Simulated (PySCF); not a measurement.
# C3H8AlFO: core binding energies at several levels of theory, part 2 of 4

PySCF 2.14.0. Atoms count from 0. The steps go on from the part before.

**5. Core-electron binding energies: PBE0, X2C**

The job: settings as JSON, then the geometry in Å.

```
{"job": {"kind": "xps", "xc": "PBE0"}, "charge": 0, "multiplicity": 1}
C     -2.287878    -0.150592     0.380976
C     -1.257009    -1.027844    -0.302521
O      0.054825    -0.669453     0.004224
Al     1.018251     0.688386     0.282151
C      2.869013     0.489594     0.799575
F      0.339517     2.202660     0.093208
H     -2.171599     0.902643     0.080618
H     -3.309992    -0.470701     0.125427
H     -2.178306    -0.207888     1.475935
H     -1.410898    -2.080743    -0.003442
H     -1.408405    -0.992723    -1.398592
H      3.406962     1.449057     0.807916
H      3.393564    -0.198968     0.117931
H      2.937965     0.052877     1.809449
```

With the program's defaults for keys left out, this is: delta-SCF UKS PBE0, pcX-2 on the ionised atom, pcseg-1 elsewhere, spin-free X2C.

The program printed:

```text
ground state, core basis on atom 0 (C), 159 functions
  cycle   1  E = -536.70375897  |g| = 8.68e-01
  cycle   2  E = -536.49984398  |g| = 1.37e+00
  cycle   3  E = -536.84678755  |g| = 1.35e-01
  cycle   4  E = -536.85040584  |g| = 4.64e-02
  cycle   5  E = -536.85081296  |g| = 1.36e-02
  cycle   6  E = -536.85084377  |g| = 3.00e-03
  cycle   7  E = -536.85084536  |g| = 3.97e-04
  E(ground) = -536.85070631 Eh
hole in C 1s of atom 0
  cycle   1  E = -525.64043431  |g| = 1.51e+00
  cycle   2  E = -525.34979608  |g| = 1.55e+00
  cycle   3  E = -526.15966921  |g| = 2.62e-01
  cycle   4  E = -526.17833635  |g| = 1.49e-01
  cycle   5  E = -526.18640572  |g| = 2.11e-02
  cycle   6  E = -526.18658534  |g| = 5.72e-03
  cycle   7  E = -526.18659766  |g| = 2.91e-03
  cycle   8  E = -526.18660406  |g| = 8.79e-04
  cycle   9  E = -526.18660440  |g| = 4.98e-04
  E(ion) = -526.18646014 Eh   <S^2> = 0.7627   hole on atom = 1.000   binding energy = 290.189 eV
ground state, core basis on atom 1 (C), 159 functions
  cycle   1  E = -536.85284069  |g| = 5.88e-02
  cycle   2  E = -536.85283743  |g| = 1.66e-02
  cycle   3  E = -536.85284359  |g| = 1.56e-02
  cycle   4  E = -536.85289321  |g| = 1.84e-03
  cycle   5  E = -536.85289548  |g| = 2.12e-04
  E(ground) = -536.85286233 Eh
hole in C 1s of atom 1
  cycle   1  E = -525.58559671  |g| = 1.51e+00
  cycle   2  E = -524.79849761  |g| = 1.90e+00
  cycle   3  E = -526.08420711  |g| = 3.26e-01
  cycle   4  E = -526.12249423  |g| = 1.46e-01
  cycle   5  E = -526.13217359  |g| = 4.93e-02
  cycle   6  E = -526.13316526  |g| = 1.33e-02
  cycle   7  E = -526.13323581  |g| = 3.49e-03
  cycle   8  E = -526.13324535  |g| = 1.39e-03
  cycle   9  E = -526.13324842  |g| = 9.65e-04
  cycle  10  E = -526.13324930  |g| = 3.42e-04
  E(ion) = -526.13310703 Eh   <S^2> = 0.7645   hole on atom = 1.000   binding energy = 291.699 eV
ground state, core basis on atom 2 (O), 159 functions
  cycle   1  E = -536.88250934  |g| = 9.30e-02
  cycle   2  E = -536.88227708  |g| = 5.05e-02
  cycle   3  E = -536.88234814  |g| = 4.69e-02
  cycle   4  E = -536.88271181  |g| = 3.84e-03
  cycle   5  E = -536.88271502  |g| = 5.58e-04
  cycle   6  E = -536.88271642  |g| = 9.39e-05
  E(ground) = -536.88280304 Eh
hole in O 1s of atom 2
  cycle   1  E = -516.32693850  |g| = 2.24e+00
  cycle   2  E = -516.09128155  |g| = 2.07e+00
  cycle   3  E = -517.12873181  |g| = 2.99e-01
  cycle   4  E = -517.14973568  |g| = 1.26e-01
  cycle   5  E = -517.15567740  |g| = 3.22e-02
  cycle   6  E = -517.15596785  |g| = 1.04e-02
  cycle   7  E = -517.15601482  |g| = 1.93e-03
  cycle   8  E = -517.15601588  |g| = 7.49e-04
  cycle   9  E = -517.15601617  |g| = 3.27e-04
  E(ion) = -517.15586056 Eh   <S^2> = 0.7582   hole on atom = 1.000   binding energy = 536.797 eV
ground state, core basis on atom 3 (Al), 170 functions
  cycle   1  E = -536.90514715  |g| = 1.85e-01
  cycle   2  E = -536.90460586  |g| = 8.35e-02
  cycle   3  E = -536.90451456  |g| = 8.38e-02
  cycle   4  E = -536.90580880  |g| = 7.70e-03
  cycle   5  E = -536.90581737  |g| = 1.38e-03
  cycle   6  E = -536.90581777  |g| = 2.13e-04
  E(ground) = -536.90605044 Eh
hole in Al 1s of atom 3
  cycle   1  E = -478.37230090  |g| = 4.02e+00
  cycle   2  E = -478.81018898  |g| = 1.80e+00
  cycle   3  E = -479.18037268  |g| = 6.71e-01
  cycle   4  E = -479.32764346  |g| = 3.38e-01
  cycle   5  E = -479.36712918  |g| = 8.61e-02
  cycle   6  E = -479.37016506  |g| = 2.81e-02
  cycle   7  E = -479.37042090  |g| = 8.25e-03
  cycle   8  E = -479.37044524  |g| = 2.42e-03
  cycle   9  E = -479.37044876  |g| = 2.37e-04
  E(ion) = -479.37073085 Eh   <S^2> = 0.7519   hole on atom = 1.000   binding energy = 1565.616 eV
hole in Al 2p of atom 3
  cycle   1  E = -533.67061998  |g| = 1.08e+00
  cycle   2  E = -533.73849655  |g| = 7.93e-01
  cycle   3  E = -533.89715790  |g| = 2.89e-01
  cycle   4  E = -533.92868600  |g| = 7.76e-02
  cycle   5  E = -533.93044350  |g| = 3.47e-02
  cycle   6  E = -533.93091714  |g| = 1.15e-02
  cycle   7  E = -533.93096799  |g| = 2.33e-03
  cycle   8  E = -533.93097016  |g| = 7.64e-04
  cycle   9  E = -533.93097093  |g| = 2.16e-04
  E(ion) = -533.93125173 Eh   <S^2> = 0.7536   hole on atom = 1.003   binding energy = 80.948 eV
  2p3/2 = 80.670 eV   2p1/2 = 81.120 eV
ground state, core basis on atom 4 (C), 159 functions
  cycle   1  E = -536.85096596  |g| = 6.12e-02
  cycle   2  E = -536.85092821  |g| = 2.80e-02
  cycle   3  E = -536.85094396  |g| = 2.67e-02
  cycle   4  E = -536.85107115  |g| = 2.12e-03
  cycle   5  E = -536.85107246  |g| = 8.16e-04
  cycle   6  E = -536.85107361  |g| = 1.12e-04
  E(ground) = -536.85119561 Eh
hole in C 1s of atom 4
  cycle   1  E = -525.64442869  |g| = 1.51e+00
  cycle   2  E = -525.40660666  |g| = 1.50e+00
  cycle   3  E = -526.18180825  |g| = 2.27e-01
  cycle   4  E = -526.19797763  |g| = 1.04e-01
  cycle   5  E = -526.20173989  |g| = 1.86e-02
  cycle   6  E = -526.20187024  |g| = 6.34e-03
  cycle   7  E = -526.20188579  |g| = 3.03e-03
  cycle   8  E = -526.20189113  |g| = 9.16e-04
  cycle   9  E = -526.20189181  |g| = 5.16e-04
  cycle  10  E = -526.20189158  |g| = 8.04e-05
  E(ion) = -526.20199733 Eh   <S^2> = 0.7626   hole on atom = 1.000   binding energy = 289.779 eV
ground state, core basis on atom 5 (F), 159 functions
  cycle   1  E = -536.90135309  |g| = 1.10e-01
  cycle   2  E = -536.90122459  |g| = 4.44e-02
  cycle   3  E = -536.90119975  |g| = 4.72e-02
  cycle   4  E = -536.90153100  |g| = 2.97e-03
  cycle   5  E = -536.90153292  |g| = 9.34e-04
  cycle   6  E = -536.90153270  |g| = 1.78e-04
  E(ground) = -536.90190209 Eh
hole in F 1s of atom 5
  cycle   1  E = -510.62663821  |g| = 2.60e+00
  cycle   2  E = -510.81200123  |g| = 1.95e+00
  cycle   3  E = -511.50984236  |g| = 2.59e-01
  cycle   4  E = -511.50277536  |g| = 2.61e-01
  cycle   5  E = -511.52985619  |g| = 2.47e-02
  cycle   6  E = -511.53008538  |g| = 1.01e-02
  cycle   7  E = -511.53014082  |g| = 7.63e-04
  cycle   8  E = -511.53014104  |g| = 4.42e-04
  E(ion) = -511.53081190 Eh   <S^2> = 0.7550   hole on atom = 1.000   binding energy = 690.383 eV
```

Wall time 65 s (1 thread of Arm Neoverse V1, shared host); peak memory 0.82 GiB.

Binding energies by hole, beside the orbital energy of the ground state; the difference holds orbital relaxation and, for a density functional, its self-interaction error:

```tsv
hole	stands for	environment	ΔSCF (eV; 2p as the shell's mean)	−ε (eV)	⟨S²⟩
C1s on C0	C0	methyl carbon	290.19	278.1	0.763
C1s on C1	C1	sp3 CH2 bonded to O	291.70	279.6	0.764
O1s on O2	O2	oxygen bonded to C, Al	536.80	522.5	0.758
Al1s on Al3	Al3	aluminium bonded to C, F, O	1565.62	1530.8	0.752
Al2p on Al3	Al3	aluminium bonded to C, F, O	80.82	73.6	0.754
C1s on C4	C4	methyl carbon bonded to Al	289.78	278.0	0.763
F1s on F5	F5	fluorine bonded to Al	690.38	673.2	0.755
```

With the spin-orbit splitting: Al3 2p3/2 80.67, 2p1/2 81.12 eV. The table gives each 2p level as the mean over the whole 2p shell (two parts 2p3/2, one part 2p1/2), which differs a little from the single hole in the log.

**6. Core holes by ΔSCF: PBE, X2C**

Settings changed since step 5:

```diff
@@ -1,2 +1,2 @@
-{"job": {"kind": "xps", "xc": "PBE0"}, "charge": 0, "multiplicity": 1}
+{"job": {"kind": "xps", "xc": "PBE"}, "charge": 0, "multiplicity": 1}
 C     -2.287878    -0.150592     0.380976
```

Level: delta-SCF UKS PBE, pcX-2 on the ionised atom, pcseg-1 elsewhere, spin-free X2C.

The program printed:

```text
ground state, core basis on atom 0 (C), 159 functions
  cycle   1  E = -536.58484077  |g| = 1.04e+00
  cycle   2  E = -535.66574127  |g| = 2.31e+00
  cycle   3  E = -536.77397705  |g| = 4.10e-01
  cycle   4  E = -536.81025726  |g| = 1.07e-01
  cycle   5  E = -536.81191660  |g| = 4.97e-02
  cycle   6  E = -536.81235255  |g| = 1.35e-02
  cycle   7  E = -536.81239089  |g| = 2.94e-03
  cycle   8  E = -536.81239313  |g| = 1.17e-03
  cycle   9  E = -536.81239377  |g| = 1.51e-04
  E(ground) = -536.81212946 Eh
hole in C 1s of atom 0
  cycle   1  E = -525.61372151  |g| = 1.52e+00
  cycle   2  E = -524.74098863  |g| = 1.99e+00
  cycle   3  E = -526.09859679  |g| = 3.99e-01
  cycle   4  E = -526.11062832  |g| = 3.69e-01
  cycle   5  E = -526.16074418  |g| = 5.43e-02
  cycle   6  E = -526.16168052  |g| = 2.86e-02
  cycle   7  E = -526.16196591  |g| = 4.97e-03
  cycle   8  E = -526.16197190  |g| = 2.54e-03
  cycle   9  E = -526.16197446  |g| = 4.99e-04
  E(ion) = -526.16170911 Eh   <S^2> = 0.7603   hole on atom = 1.000   binding energy = 289.813 eV
ground state, core basis on atom 1 (C), 159 functions
  cycle   1  E = -536.81398682  |g| = 7.33e-02
  cycle   2  E = -536.81389045  |g| = 2.84e-02
  cycle   3  E = -536.81381750  |g| = 3.45e-02
  cycle   4  E = -536.81405133  |g| = 6.16e-03
  cycle   5  E = -536.81406004  |g| = 6.50e-04
  cycle   6  E = -536.81405841  |g| = 1.71e-04
  E(ground) = -536.81395020 Eh
hole in C 1s of atom 1
  cycle   1  E = -525.56006074  |g| = 1.52e+00
  cycle   2  E = -522.56027632  |g| = 2.73e+00
  cycle   3  E = -525.68496458  |g| = 9.58e-01
  cycle   4  E = -525.99899461  |g| = 5.50e-01
  cycle   5  E = -526.09783735  |g| = 1.71e-01
  cycle   6  E = -526.10672700  |g| = 8.20e-02
  cycle   7  E = -526.10987607  |g| = 1.87e-02
  cycle   8  E = -526.10999675  |g| = 7.82e-03
  cycle   9  E = -526.11001900  |g| = 1.65e-03
  cycle  10  E = -526.11002120  |g| = 3.10e-04
  E(ion) = -526.10977477 Eh   <S^2> = 0.7616   hole on atom = 1.000   binding energy = 291.275 eV
ground state, core basis on atom 2 (O), 159 functions
  cycle   1  E = -536.84311960  |g| = 1.16e-01
  cycle   2  E = -536.84198651  |g| = 9.04e-02
  cycle   3  E = -536.84192566  |g| = 9.29e-02
  cycle   4  E = -536.84340274  |g| = 8.79e-03
  cycle   5  E = -536.84342164  |g| = 1.74e-03
  cycle   6  E = -536.84342116  |g| = 4.67e-04
  E(ground) = -536.84346558 Eh
hole in O 1s of atom 2
  cycle   1  E = -516.29461565  |g| = 2.26e+00
  cycle   2  E = -515.42206869  |g| = 2.52e+00
  cycle   3  E = -517.03566529  |g| = 4.96e-01
  cycle   4  E = -517.06902047  |g| = 3.73e-01
  cycle   5  E = -517.12312697  |g| = 1.01e-01
  cycle   6  E = -517.12581553  |g| = 4.18e-02
  cycle   7  E = -517.12658333  |g| = 6.09e-03
  cycle   8  E = -517.12659892  |g| = 2.93e-03
  cycle   9  E = -517.12660372  |g| = 4.26e-04
  E(ion) = -517.12632953 Eh   <S^2> = 0.7566   hole on atom = 1.000   binding energy = 536.531 eV
ground state, core basis on atom 3 (Al), 170 functions
  cycle   1  E = -536.86589060  |g| = 2.35e-01
  cycle   2  E = -536.86421849  |g| = 1.19e-01
  cycle   3  E = -536.86140456  |g| = 1.66e-01
  cycle   4  E = -536.86662893  |g| = 2.09e-02
  cycle   5  E = -536.86669675  |g| = 5.10e-03
  cycle   6  E = -536.86670317  |g| = 8.29e-04
  cycle   7  E = -536.86670239  |g| = 3.79e-04
  E(ground) = -536.86700933 Eh
hole in Al 1s of atom 3
  cycle   1  E = -478.36277338  |g| = 4.04e+00
  cycle   2  E = -477.62275993  |g| = 2.50e+00
  cycle   3  E = -478.66775167  |g| = 1.13e+00
  cycle   4  E = -479.25132222  |g| = 5.57e-01
  cycle   5  E = -479.34283529  |g| = 2.55e-01
  cycle   6  E = -479.36843581  |g| = 1.05e-01
  cycle   7  E = -479.37270594  |g| = 3.73e-02
  cycle   8  E = -479.37303967  |g| = 1.97e-02
  cycle   9  E = -479.37320052  |g| = 2.25e-03
  cycle  10  E = -479.37320268  |g| = 7.31e-04
  cycle  11  E = -479.37320244  |g| = 2.37e-04
  E(ion) = -479.37356773 Eh   <S^2> = 0.7516   hole on atom = 1.000   binding energy = 1564.476 eV
hole in Al 2p of atom 3
  cycle   1  E = -533.63909029  |g| = 1.08e+00
  cycle   2  E = -533.22019329  |g| = 1.28e+00
  cycle   3  E = -533.76028170  |g| = 5.43e-01
  cycle   4  E = -533.88845026  |g| = 2.06e-01
  cycle   5  E = -533.90120515  |g| = 9.82e-02
  cycle   6  E = -533.90451536  |g| = 4.83e-02
  cycle   7  E = -533.90545265  |g| = 1.39e-02
  cycle   8  E = -533.90552379  |g| = 4.35e-03
  cycle   9  E = -533.90553295  |g| = 6.62e-04
  cycle  10  E = -533.90553356  |g| = 3.85e-04
  E(ion) = -533.90589633 Eh   <S^2> = 0.7532   hole on atom = 1.003   binding energy = 80.576 eV
  2p3/2 = 80.274 eV   2p1/2 = 80.741 eV
ground state, core basis on atom 4 (C), 159 functions
  cycle   1  E = -536.81239956  |g| = 7.79e-02
  cycle   2  E = -536.81200467  |g| = 5.72e-02
  cycle   3  E = -536.81209721  |g| = 5.35e-02
  cycle   4  E = -536.81261573  |g| = 7.00e-03
  cycle   5  E = -536.81262643  |g| = 2.96e-03
  cycle   6  E = -536.81262802  |g| = 3.85e-04
  E(ground) = -536.81270642 Eh
hole in C 1s of atom 4
  cycle   1  E = -525.61678228  |g| = 1.52e+00
  cycle   2  E = -524.42075461  |g| = 2.06e+00
  cycle   3  E = -526.07138108  |g| = 4.81e-01
  cycle   4  E = -526.06193883  |g| = 5.32e-01
  cycle   5  E = -526.17119906  |g| = 1.18e-01
  cycle   6  E = -526.17535348  |g| = 6.52e-02
  cycle   7  E = -526.17680261  |g| = 1.35e-02
  cycle   8  E = -526.17685776  |g| = 5.94e-03
  cycle   9  E = -526.17687498  |g| = 9.76e-04
  cycle  10  E = -526.17687569  |g| = 3.70e-04
  E(ion) = -526.17693787 Eh   <S^2> = 0.7603   hole on atom = 1.000   binding energy = 289.414 eV
ground state, core basis on atom 5 (F), 159 functions
  cycle   1  E = -536.86239877  |g| = 1.38e-01
  cycle   2  E = -536.86176167  |g| = 7.52e-02
  cycle   3  E = -536.86113104  |g| = 9.90e-02
  cycle   4  E = -536.86262661  |g| = 7.27e-03
  cycle   5  E = -536.86263504  |g| = 3.32e-03
  cycle   6  E = -536.86263525  |g| = 4.42e-04
  E(ground) = -536.86305304 Eh
hole in F 1s of atom 5
  cycle   1  E = -510.59146715  |g| = 2.62e+00
  cycle   2  E = -510.30497280  |g| = 2.36e+00
  cycle   3  E = -511.35520327  |g| = 6.04e-01
  cycle   4  E = -511.16188119  |g| = 8.92e-01
  cycle   5  E = -511.49428014  |g| = 1.12e-01
  cycle   6  E = -511.49755860  |g| = 8.38e-02
  cycle   7  E = -511.50138555  |g| = 1.11e-02
  cycle   8  E = -511.50144004  |g| = 3.21e-03
  cycle   9  E = -511.50144531  |g| = 6.40e-04
  cycle  10  E = -511.50144464  |g| = 1.04e-04
  E(ion) = -511.50225852 Eh   <S^2> = 0.7540   hole on atom = 1.000   binding energy = 690.102 eV
```

Wall time 33 s (1 thread of Arm Neoverse V1, shared host); peak memory 0.7 GiB.

The holes in one table. −ε is the ground-state orbital energy:

```tsv
hole	stands for	environment	ΔSCF (eV; 2p as the shell's mean)	−ε (eV)	⟨S²⟩
C1s on C0	C0	methyl carbon	289.81	268.8	0.760
C1s on C1	C1	sp3 CH2 bonded to O	291.28	270.4	0.762
O1s on O2	O2	oxygen bonded to C, Al	536.53	510.2	0.757
Al1s on Al3	Al3	aluminium bonded to C, F, O	1564.48	1509.5	0.752
Al2p on Al3	Al3	aluminium bonded to C, F, O	80.43	68.7	0.753
C1s on C4	C4	methyl carbon bonded to Al	289.41	268.8	0.760
F1s on F5	F5	fluorine bonded to Al	690.10	659.2	0.754
```

With the spin-orbit splitting: Al3 2p3/2 80.27, 2p1/2 80.74 eV. The table gives each 2p level as the mean over the whole 2p shell (two parts 2p3/2, one part 2p1/2), which differs a little from the single hole in the log.

**7. X-ray photoelectron lines: HF, X2C**

Settings changed since step 6:

```diff
@@ -1,2 +1,2 @@
-{"job": {"kind": "xps", "xc": "PBE"}, "charge": 0, "multiplicity": 1}
+{"job": {"kind": "xps", "xc": "HF"}, "charge": 0, "multiplicity": 1}
 C     -2.287878    -0.150592     0.380976
```

With the program's defaults for keys left out, this is: delta-SCF UKS HF, pcX-2 on the ionised atom, pcseg-1 elsewhere, spin-free X2C.

The program printed:

```text
ground state, core basis on atom 0 (C), 159 functions
  cycle   1  E = -534.99198834  |g| = 7.25e-01
  cycle   2  E = -535.07986524  |g| = 4.53e-01
  cycle   3  E = -535.11565439  |g| = 6.13e-02
  cycle   4  E = -535.11711172  |g| = 1.39e-02
  cycle   5  E = -535.11718045  |g| = 4.69e-03
  cycle   6  E = -535.11719034  |g| = 1.48e-03
  cycle   7  E = -535.11719151  |g| = 5.30e-04
  cycle   8  E = -535.11719165  |g| = 1.13e-04
  E(ground) = -535.11719165 Eh
hole in C 1s of atom 0
  cycle   1  E = -523.89450658  |g| = 1.49e+00
  cycle   2  E = -524.25991994  |g| = 7.35e-01
  cycle   3  E = -524.43414663  |g| = 1.01e-01
  cycle   4  E = -524.43832534  |g| = 2.65e-02
  cycle   5  E = -524.43884267  |g| = 1.64e-02
  cycle   6  E = -524.43928298  |g| = 8.47e-03
  cycle   7  E = -524.43946871  |g| = 2.40e-03
  cycle   8  E = -524.43948052  |g| = 8.83e-04
  cycle   9  E = -524.43948151  |g| = 2.86e-04
  E(ion) = -524.43948151 Eh   <S^2> = 0.7853   hole on atom = 1.000   binding energy = 290.555 eV
ground state, core basis on atom 1 (C), 159 functions
  cycle   1  E = -535.11986091  |g| = 2.75e-02
  cycle   2  E = -535.11994379  |g| = 4.43e-03
  cycle   3  E = -535.11994843  |g| = 1.76e-03
  cycle   4  E = -535.11994920  |g| = 3.20e-04
  E(ground) = -535.11994920 Eh
hole in C 1s of atom 1
  cycle   1  E = -523.83680699  |g| = 1.49e+00
  cycle   2  E = -524.17780547  |g| = 7.88e-01
  cycle   3  E = -524.37630209  |g| = 1.25e-01
  cycle   4  E = -524.38246251  |g| = 3.59e-02
  cycle   5  E = -524.38323268  |g| = 1.85e-02
  cycle   6  E = -524.38376398  |g| = 1.11e-02
  cycle   7  E = -524.38411011  |g| = 4.04e-03
  cycle   8  E = -524.38415150  |g| = 1.43e-03
  cycle   9  E = -524.38415453  |g| = 6.41e-04
  cycle  10  E = -524.38415513  |g| = 3.36e-04
  E(ion) = -524.38415513 Eh   <S^2> = 0.7935   hole on atom = 1.000   binding energy = 292.136 eV
ground state, core basis on atom 2 (O), 159 functions
  cycle   1  E = -535.15171078  |g| = 3.87e-02
  cycle   2  E = -535.15186635  |g| = 9.56e-03
  cycle   3  E = -535.15188050  |g| = 5.34e-03
  cycle   4  E = -535.15188533  |g| = 6.68e-04
  cycle   5  E = -535.15188552  |g| = 2.59e-04
  E(ground) = -535.15188552 Eh
hole in O 1s of atom 2
  cycle   1  E = -514.60461629  |g| = 2.21e+00
  cycle   2  E = -515.13334532  |g| = 1.17e+00
  cycle   3  E = -515.42316899  |g| = 1.01e-01
  cycle   4  E = -515.42616981  |g| = 2.16e-02
  cycle   5  E = -515.42651239  |g| = 1.20e-02
  cycle   6  E = -515.42664632  |g| = 4.71e-03
  cycle   7  E = -515.42666868  |g| = 1.62e-03
  cycle   8  E = -515.42667094  |g| = 5.36e-04
  cycle   9  E = -515.42667126  |g| = 1.73e-04
  E(ion) = -515.42667126 Eh   <S^2> = 0.7686   hole on atom = 1.000   binding energy = 536.750 eV
ground state, core basis on atom 3 (Al), 170 functions
  cycle   1  E = -535.17437994  |g| = 7.59e-02
  cycle   2  E = -535.17482939  |g| = 2.66e-02
  cycle   3  E = -535.17493194  |g| = 1.10e-02
  cycle   4  E = -535.17495501  |g| = 8.57e-04
  cycle   5  E = -535.17495534  |g| = 2.62e-04
  E(ground) = -535.17495534 Eh
hole in Al 1s of atom 3
  cycle   1  E = -476.57752541  |g| = 3.96e+00
  cycle   2  E = -477.46328225  |g| = 9.43e-01
  cycle   3  E = -477.53856350  |g| = 1.03e-01
  cycle   4  E = -477.54118514  |g| = 5.17e-02
  cycle   5  E = -477.54215156  |g| = 7.76e-03
  cycle   6  E = -477.54220741  |g| = 3.08e-03
  cycle   7  E = -477.54221716  |g| = 1.38e-03
  cycle   8  E = -477.54222036  |g| = 8.21e-04
  cycle   9  E = -477.54222181  |g| = 4.67e-04
  E(ion) = -477.54222181 Eh   <S^2> = 0.7537   hole on atom = 1.000   binding energy = 1568.267 eV
hole in Al 2p of atom 3
  cycle   1  E = -531.97172914  |g| = 1.07e+00
  cycle   2  E = -532.20221219  |g| = 3.36e-01
  cycle   3  E = -532.21888660  |g| = 5.26e-02
  cycle   4  E = -532.21986875  |g| = 2.56e-02
  cycle   5  E = -532.22018703  |g| = 6.59e-03
  cycle   6  E = -532.22024262  |g| = 2.92e-03
  cycle   7  E = -532.22025510  |g| = 1.58e-03
  cycle   8  E = -532.22026025  |g| = 9.15e-04
  cycle   9  E = -532.22026228  |g| = 4.19e-04
  E(ion) = -532.22026228 Eh   <S^2> = 0.7562   hole on atom = 1.003   binding energy = 80.401 eV
  2p3/2 = 80.313 eV   2p1/2 = 80.720 eV
ground state, core basis on atom 4 (C), 159 functions
  cycle   1  E = -535.11710552  |g| = 2.69e-02
  cycle   2  E = -535.11719100  |g| = 5.23e-03
  cycle   3  E = -535.11719703  |g| = 2.98e-03
  cycle   4  E = -535.11719880  |g| = 5.51e-04
  cycle   5  E = -535.11719895  |g| = 1.73e-04
  E(ground) = -535.11719895 Eh
hole in C 1s of atom 4
  cycle   1  E = -523.90523093  |g| = 1.49e+00
  cycle   2  E = -524.27383428  |g| = 7.46e-01
  cycle   3  E = -524.45430457  |g| = 9.31e-02
  cycle   4  E = -524.45798048  |g| = 2.10e-02
  cycle   5  E = -524.45849412  |g| = 1.42e-02
  cycle   6  E = -524.45880810  |g| = 7.18e-03
  cycle   7  E = -524.45892815  |g| = 2.12e-03
  cycle   8  E = -524.45893730  |g| = 8.20e-04
  cycle   9  E = -524.45893791  |g| = 2.77e-04
  E(ion) = -524.45893791 Eh   <S^2> = 0.7834   hole on atom = 1.000   binding energy = 290.026 eV
ground state, core basis on atom 5 (F), 159 functions
  cycle   1  E = -535.17009203  |g| = 4.04e-02
  cycle   2  E = -535.17020977  |g| = 8.42e-03
  cycle   3  E = -535.17022056  |g| = 4.29e-03
  cycle   4  E = -535.17022345  |g| = 5.91e-04
  cycle   5  E = -535.17022357  |g| = 2.23e-04
  E(ground) = -535.17022357 Eh
hole in F 1s of atom 5
  cycle   1  E = -508.90490504  |g| = 2.56e+00
  cycle   2  E = -509.57972832  |g| = 1.15e+00
  cycle   3  E = -509.79030585  |g| = 7.49e-02
  cycle   4  E = -509.79179159  |g| = 1.89e-02
  cycle   5  E = -509.79198391  |g| = 1.06e-02
  cycle   6  E = -509.79204551  |g| = 3.37e-03
  cycle   7  E = -509.79205298  |g| = 6.36e-04
  cycle   8  E = -509.79205339  |g| = 2.96e-04
  E(ion) = -509.79205339 Eh   <S^2> = 0.7607   hole on atom = 1.000   binding energy = 690.575 eV
```

It took 40 s on 1 thread of Arm Neoverse V1, shared host; peak memory 0.72 GiB.

The holes in one table. −ε is the ground-state orbital energy:

```tsv
hole	stands for	environment	ΔSCF (eV; 2p as the shell's mean)	−ε (eV)	⟨S²⟩
C1s on C0	C0	methyl carbon	290.56	305.4	0.785
C1s on C1	C1	sp3 CH2 bonded to O	292.14	307.0	0.793
O1s on O2	O2	oxygen bonded to C, Al	536.75	559.1	0.769
Al1s on Al3	Al3	aluminium bonded to C, F, O	1568.27	1594.5	0.754
Al2p on Al3	Al3	aluminium bonded to C, F, O	80.45	87.2	0.756
C1s on C4	C4	methyl carbon bonded to Al	290.03	305.1	0.783
F1s on F5	F5	fluorine bonded to Al	690.58	714.7	0.761
```

With the spin-orbit splitting: Al3 2p3/2 80.31, 2p1/2 80.72 eV. The table gives each 2p level as the mean over the whole 2p shell (two parts 2p3/2, one part 2p1/2), which differs a little from the single hole in the log.

(Continued in part 3 of 4.)
